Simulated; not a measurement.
# CdH2: what a guessed cell relaxes into, part 2 of 2

The task: take a trial cell of CdH2 to zero force and stress.

DFT PBE, scalar-relativistic, plane waves, PAW. Earlier steps stand in the parts before.

## (5) Relaxation on the finer mesh

The end of the coarse run is made exact in the group found at a tolerance of 0.06 Å and reduced to its primitive cell.

input.yaml reads:

```yaml
crystal:
  lattice:
    - [3.1631966694, 0.0, 0.0]
    - [0.0, 3.1631966694, 0.0]
    - [0.0, 0.0, 3.7119006443]
  atoms:
    - { symbol: Cd, position: [0.0, 0.0, 0.5] }
    - { symbol: H, position: [0.5, 0.5, 0.5] }
    - { symbol: H, position: [0.0, 0.0, 0.0] }
basis:
  ecutwfc: 420
kpoints:
  mp_grid: { grid: [14, 14, 12] }
hamiltonian:
  xc: pbe
scf:
  occupations: { method: gaussian, width: 0.1 }
output:
  forces: true
  stress: true
  eigenvalues: true
relax:
  adjacent_minimum: "off"
  f_tol: 0.01
  max_steps: 80
  cell: { stress_tol: 0.05 }
```

On the command line:

```bash
$ dft run input.yaml --threads 1 --pin off --max-ram 2048MiB --backend cpu --events-out ev --progress --plain --runs-dir out
```

Output (excerpt; [...] marks lines left out):

```text
Warning: RAYON_NUM_THREADS=1 ignored (pool sized by the plan → 1); use --threads N
[...]
Pseudopotentials: kind: paw
Pseudopotential: Cd, paw, valence charge 20, recommended cutoff 420 eV (normal), Cd.paw
Pseudopotential: H, paw, valence charge 1, recommended cutoff 420 eV (normal), H.paw
Functional definition: PBE
[...]
Crystal: 3 atoms, lattice volume = 37.141 Å³
Basis set: ecut = 420 eV, 733 PW (Γ), exchange–correlation on 48×48×50 points (8 copies of the dense FFT grid, shifted against one another)
Bands: 15, of which v1, the nominal top of the filled ones, is band 11 counted from 1 (10 counted from 0)
Symmetry: 16 space group operations
Space group: P4/mmm (ITA 123), of the structure as read, at distance tolerance 3.3e-5 Å
k-points: 252 of 2352
[...]
SCF iter   1: F=—  HF=-8285.126311 eV  |F-HF|=—  |Δ(HF+E_count)|=         —  Δρ=4.67e-3  dr2=1.18e-2  ethr=1.77e-3  ⟨swp⟩=5.7  Hψ=17885  notcnv=0
[...]
        0.012676       0.000000       0.000000
        0.000000       0.012676       0.000000
        0.000000       0.000000       0.003775
  P = ⅓ Tr σ = 0.0097 GPa (0.097 kbar)
--- Band table (eV; the first three rows and the last of 252) ---
  k-point 0: bands = ["-95.1728", "-56.2398", "-56.2398", "-56.2022", "-2.2541", "-1.6495", "-1.1525", "-0.8153", "-0.8153", "-0.7548", "8.5320", "11.9221", "15.6226", "15.6226", "16.7625"]
[...]
--- Relaxed structure (2 steps of the walk, 2 accepted, 1 SCFs on fresh bases) ---
  F+E_penalty+E_count = -8285.12327610 eV   max|allowed force component| = 4.920e-31 eV/Å   (the final SCF, on the basis selected at the relaxed cell)
  cell:  # Å, volume = 37.1057 Å³
    - [3.1633594438619657, 2.853013295459863e-36, 0.0]
    - [2.853013295459863e-36, 3.1633594438619657, 0.0]
    - [0.0, 0.0, 3.708033814391924]
  atoms:
    - { symbol: Cd, position: [3.716159548957976e-39, -1.2387198496526587e-39, 0.49999999999999994] }
    - { symbol: H, position: [0.5, 0.5, 0.49999999999999994] }
    - { symbol: H, position: [5.574239323436963e-38, -1.2387198496526587e-39, 0.0] }
```

Run time: 18 s. Hardware: 1 thread of Arm Neoverse V2, shared host; peak memory 0.4 GiB.

Step by step:

| step | energy from step 1 (eV/cell) | largest force component (eV/Å) | pressure (GPa) | volume (Å³) |
| --- | --- | --- | --- | --- |
| 1 | 0.0000 | 0.0000 | -0.06 | 37.14 |
| 2 | -0.0001 | 0.0000 | 0.01 | 37.11 |
| 3 | 0.0000 | 0.0000 | 0.01 | 37.11 |

Step 1 is the start. Step 3 repeats the geometry before it on a plane-wave basis chosen anew for that cell, so its energy need not be comparable with the rows above.

|  | before | after | change |
| --- | --- | --- | --- |
| a (Å) | 3.163 | 3.163 | 0.0 % |
| b (Å) | 3.163 | 3.163 | 0.0 % |
| c (Å) | 3.712 | 3.708 | -0.1 % |
| volume (Å³/atom) | 12.38 | 12.37 | -0.1 % |
| shortest distance (Å) | 1.856 | 1.854 | -0.1 % |
| space group (0.01 Å) | P4/mmm | P4/mmm | same |

Forces and stress were held to the start's 16 operations: a distortion of lower symmetry was not tested.

## (6) Summary of results

What follows sums up all 2 parts. Changes of volume or cell count from the first structure of part 1.

| quantity | value |
| --- | --- |
| symmetry at the end (tolerance 0.05 Å) | space group P4/mmm (No. 123) |
| conventional cell | a = 3.163 Å, b = 3.163 Å, c = 3.708 Å, α = 90.00°, β = 90.00°, γ = 90.00° |
| volume | 12.37 Å³/atom |
| energy over the elements (uncorrected; H, N, O, F and Cl as molecules) | +0.36 eV/atom |
| gap on the mesh | none (metal) |

What this shows: The space group P4/mmm (No. 123) is kept, and the volume per atom shrinks by 18.9 % from the first guess. With a positive formation energy it can't be a ground state. No finished test with a distortion of lower symmetry is shown, so the end may be a saddle point.
